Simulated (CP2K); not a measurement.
# C2H7BO (SMILES CCBO) at PBE/DZVP-MOLOPT-SR-GTH (core potential)

Aim: the vertical singlet–triplet gap of C2H7BO at PBE/DZVP-MOLOPT-SR-GTH (core potential), from 2 runs. 

Program for the calculation: CP2K 2026.2.

1 further run of the same task is left out (set aside as unsound or not needed).

## 1. The structure to begin with

C2H7BO has 11 atoms, charge 0, and is taken as a singlet. SMILES: `CCBO`. The shape is that of a PBE0-D4/def2-TZVP optimisation. This is one conformer, not always the lowest.

Bond lengths: C1–C2 1.528 Å, C2–B3 1.569 Å, B3–O4 1.355 Å, C1–H5 1.093 Å, C1–H6 1.092 Å, C1–H7 1.093 Å, C2–H8 1.098 Å, C2–H9 1.101 Å, B3–H10 1.202 Å, O4–H11 0.962 Å. Some angles: C1–C2–B3 114.3°, C2–B3–O4 123.5°, C1–C2–H8 110.4°, C1–C2–H9 108.7°, B3–C2–H8 111.8°, B3–C2–H9 105.8°, C2–C1–H5 111.4°, C2–C1–H6 111.9°, C2–C1–H7 111.0°, C2–B3–H10 121.4°.

## 2. A single-point energy at PBE/DZVP-MOLOPT-SR-GTH (core potential)

qs.inp

```
&GLOBAL
  PROJECT_NAME qs
  RUN_TYPE ENERGY
  PRINT_LEVEL MEDIUM
&END GLOBAL

&FORCE_EVAL
  METHOD QUICKSTEP
  &DFT
    BASIS_SET_FILE_NAME BASIS_MOLOPT
    POTENTIAL_FILE_NAME GTH_POTENTIALS
    CHARGE 0
    MULTIPLICITY 1
    &QS
      METHOD GPW
      EPS_DEFAULT 1.0E-10
    &END QS
    &MGRID
      CUTOFF 400
      REL_CUTOFF 50
      NGRIDS 4
    &END MGRID
    &POISSON
      PERIODIC NONE
      POISSON_SOLVER MULTIPOLE
    &END POISSON
    &SCF
      SCF_GUESS ATOMIC
      EPS_SCF 1.0E-06
      MAX_SCF 30
      &OT ON
        MINIMIZER CG
        PRECONDITIONER FULL_ALL
      &END OT
      &OUTER_SCF
        EPS_SCF 1.0E-06
        MAX_SCF 8
      &END OUTER_SCF
    &END SCF
    &XC
      &XC_FUNCTIONAL PBE
      &END XC_FUNCTIONAL
    &END XC
    &PRINT
      &MOMENTS
        PERIODIC F
        REFERENCE COM
        MAX_MOMENT 1
      &END MOMENTS
      &MO_CUBES
        NLUMO 1
        NHOMO -1
        WRITE_CUBE F
      &END MO_CUBES
      &HIRSHFELD OFF
      &END HIRSHFELD
    &END PRINT
  &END DFT
  &SUBSYS
    &CELL
      ABC [angstrom] 9.9 11.5 9.5
      PERIODIC NONE
    &END CELL
    &COORD
      SCALED T
      C    0.41502020   0.63884783   0.49652105
      C    0.45624242   0.51359565   0.52858421
      B    0.55647475   0.45939565   0.41872105
      O    0.54950505   0.34766522   0.37417368
      H    0.35770707   0.64446522   0.39841579
      H    0.35220202   0.67564783   0.57991053
      H    0.50375758   0.69450000   0.48476316
      H    0.36642424   0.45896087   0.54348947
      H    0.50961616   0.51174348   0.63022632
      H    0.64779798   0.51516957   0.36977368
      H    0.47509091   0.30550000   0.41457368
    &END COORD
    &KIND C
      BASIS_SET DZVP-MOLOPT-SR-GTH-q4
      POTENTIAL GTH-PBE-q4
    &END KIND
    &KIND B
      BASIS_SET DZVP-MOLOPT-SR-GTH-q3
      POTENTIAL GTH-PBE-q3
    &END KIND
    &KIND O
      BASIS_SET DZVP-MOLOPT-SR-GTH-q6
      POTENTIAL GTH-PBE-q6
    &END KIND
    &KIND H
      BASIS_SET DZVP-MOLOPT-SR-GTH-q1
      POTENTIAL GTH-PBE-q1
    &END KIND
  &END SUBSYS
&END FORCE_EVAL
```

Command:

```console
OMP_NUM_THREADS=1 cp2k.psmp -i qs.inp > qs.out 2>&1
```

Log:

```text
CP2K| version string:                                       CP2K version 2026.2
[...]
 GLOBAL| Method name                                                        CP2K
[...]
 GLOBAL| Run type                                                         ENERGY
[...]
 DFT| Spin restricted Kohn-Sham (RKS) calculation                            RKS
 DFT| Multiplicity                                                             1
[...]
 DFT| Charge                                                                   0
[...]
 FUNCTIONAL| PBE:
 QS| Method:                                                                 GPW
[...]
 QS| Density cutoff [a.u.]:                                                200.0
[...]
 QS| Relative density cutoff [a.u.]:                                        25.0
[...]
                             - Atoms:                                         11
[...]
                             - Spherical basis functions:                     87
[...]
 Number of electrons:                                                         24
[...]
     1 OT CG       0.15E+00    2.0     0.16623821       -32.8023350848 -3.28E+01
[...]
    18 OT CG       0.10E+00    2.5     0.00000055       -34.4278075910 -8.87E-11
  *** SCF run converged in    18 steps ***
[...]
  Overlap energy of the core charge distribution:               0.00000378490969
  Self energy of the core charge distribution:                -84.12897962831005
  Core Hamiltonian energy:                                     25.92199134010330
  Hartree energy:                                              34.40361432189991
  Exchange-correlation energy:                                -10.62443740957527
  Total energy:                                               -34.42780759097241
[...]
                     Mulliken Population Analysis
 #  Atom  Element  Kind  Atomic population                           Net charge
       1     C        1          4.290924                             -0.290924
       2     C        1          4.257977                             -0.257977
       3     B        2          2.865353                              0.134647
       4     O        3          6.203415                             -0.203415
       5     H        4          0.918508                              0.081492
       6     H        4          0.916932                              0.083068
       7     H        4          0.916326                              0.083674
       8     H        4          0.922551                              0.077449
       9     H        4          0.911458                              0.088542
      10     H        4          0.935833                              0.064167
      11     H        4          0.860722                              0.139278
 # Total charge                             24.000000                  0.000000
[...]
  Dipole moment [Debye]
    X= -0.1382980E+01 Y= -0.2577320E+00 Z=  0.1045446E+01  Total=      1.7527174
[...]
 HOMO - LUMO gap [eV] :    6.073447
 ENERGY| Total FORCE_EVAL ( QS ) energy [hartree]            -34.427807590972407
[...]
```

It took 68 s on 1 thread of Intel Xeon at 2.70GHz, shared host; peak memory 0.89 GiB.

## 3. The triplet, same level

job.inp

```
&FORCE_EVAL
   METHOD Quickstep
   &DFT
      BASIS_SET_FILE_NAME BASIS_MOLOPT
      POTENTIAL_FILE_NAME GTH_POTENTIALS
      CHARGE 0
      MULTIPLICITY 3
      UKS T
      &QS
         METHOD GPW
         EPS_DEFAULT 1.0E-10
      &END
      ! real-space grids
      &MGRID
         CUTOFF 400
         REL_CUTOFF 50
         NGRIDS 4
      &END
      ! no periodic images
      &POISSON
         PERIODIC NONE
         POISSON_SOLVER MULTIPOLE
      &END
      &SCF
         SCF_GUESS ATOMIC
         EPS_SCF 1.0E-05
         MAX_SCF 40
         &OT ON
            MINIMIZER DIIS
            PRECONDITIONER FULL_ALL
         &END
         &OUTER_SCF
            EPS_SCF 1.0E-05
            MAX_SCF 2
         &END
      &END
      &XC
         &XC_FUNCTIONAL PBE
         &END
      &END
      &PRINT
         &MOMENTS
            PERIODIC F
            REFERENCE COM
            MAX_MOMENT 1
         &END
         &MO_CUBES
            NLUMO 2
            NHOMO -1
            WRITE_CUBE F
         &END
         &HIRSHFELD OFF
         &END
      &END
   &END
   &SUBSYS
      &CELL
         ABC [angstrom] 9.9 11.5 9.5
         PERIODIC NONE
      &END
      &COORD
         C     -0.556200     1.314000     0.194100
         C     -0.148100    -0.126400     0.498700
         B      0.844200    -0.749700    -0.545000
         O      0.775200    -2.034600    -0.968200
         H     -1.123600     1.378600    -0.737900
         H     -1.178100     1.737200     0.986300
         H      0.322300     1.954000     0.082400
         H     -1.037300    -0.754700     0.640300
         H      0.380300    -0.147700     1.464300
         H      1.748300    -0.108300    -1.010000
         H      0.038500    -2.519500    -0.584400
      &END
      &TOPOLOGY
         &CENTER_COORDINATES
         &END
      &END
      &KIND C
         BASIS_SET DZVP-MOLOPT-SR-GTH-q4
         POTENTIAL GTH-PBE-q4
      &END
      &KIND B
         BASIS_SET DZVP-MOLOPT-SR-GTH-q3
         POTENTIAL GTH-PBE-q3
      &END
      &KIND O
         BASIS_SET DZVP-MOLOPT-SR-GTH-q6
         POTENTIAL GTH-PBE-q6
      &END
      &KIND H
         BASIS_SET DZVP-MOLOPT-SR-GTH-q1
         POTENTIAL GTH-PBE-q1
      &END
   &END
&END
&GLOBAL
   PROJECT job
   RUN_TYPE ENERGY
   PRINT_LEVEL MEDIUM
&END
```

Command:

```console
OMP_NUM_THREADS=1 cp2k.psmp job.inp > job.out
```

Log, shortened:

```text
CP2K| version string:                                       CP2K version 2026.2
[...]
 GLOBAL| Method name                                                        CP2K
[...]
 GLOBAL| Run type                                                         ENERGY
[...]
 DFT| Spin unrestricted (spin-polarized) Kohn-Sham calculation               UKS
 DFT| Multiplicity                                                             3
[...]
 DFT| Charge                                                                   0
[...]
 FUNCTIONAL| PBE:
 QS| Method:                                                                 GPW
[...]
 QS| Density cutoff [a.u.]:                                                200.0
[...]
 QS| Relative density cutoff [a.u.]:                                        25.0
[...]
                             - Atoms:                                         11
[...]
                             - Spherical basis functions:                     87
[...]
 Number of electrons:                                                         13
[...]
     1 OT DIIS     0.15E+00    4.6     0.06204275       -32.6740615886 -3.27E+01
[...]
    31 OT DIIS     0.15E+00    4.4     0.00000728       -34.2207149302 -9.32E-08
  *** SCF run converged in    31 steps ***
[...]
  Overlap energy of the core charge distribution:               0.00000378491006
  Self energy of the core charge distribution:                -84.12897962831005
  Core Hamiltonian energy:                                     25.99560424396732
  Hartree energy:                                              34.49132398496766
  Exchange-correlation energy:                                -10.57866731572089
  Total energy:                                               -34.22071493018588
[...]
                     Mulliken Population Analysis
 #  Atom  Element  Kind  Atomic population (alpha,beta) Net charge  Spin moment
       1     C        1         2.146720     2.105075    -0.251796     0.041645
       2     C        1         2.254503     1.923118    -0.177621     0.331385
       3     B        2         2.077127     1.036152    -0.113278     1.040975
       4     O        3         3.201485     2.955194    -0.156678     0.246291
[...]
  Dipole moment [Debye]
    X= -0.2105666E+01 Y=  0.3822595E+00 Z=  0.1656414E+01  Total=      2.7062260
[...]
 HOMO - LUMO gap [eV] :    1.158648
 ENERGY| Total FORCE_EVAL ( QS ) energy [hartree]            -34.220714930185885
[...]
```

Wall time 2.4 min (1 thread of Intel Xeon at 2.70GHz, shared host); peak memory 1.1 GiB.

## 4. Outcome

Level: PBE/DZVP-MOLOPT-SR-GTH (core potential).

```
                                        quantity         value
                           singlet: total energy  -34.42781 Eh
                          singlet: dipole moment        1.75 D
                            singlet: HOMO energy      -6.77 eV
                            singlet: LUMO energy      -0.70 eV
                          singlet: HOMO–LUMO gap       6.07 eV
                           triplet: total energy  -34.22071 Eh
                          triplet: dipole moment        2.71 D
     triplet: HOMO energy (highest over α and β)      -1.23 eV
                                   triplet: ⟨S²⟩         2.003
vertical energy of the triplet above the singlet      5.635 eV
```

What this shows: At this shape the triplet lies 5.64 eV (130 kcal/mol) above the singlet.
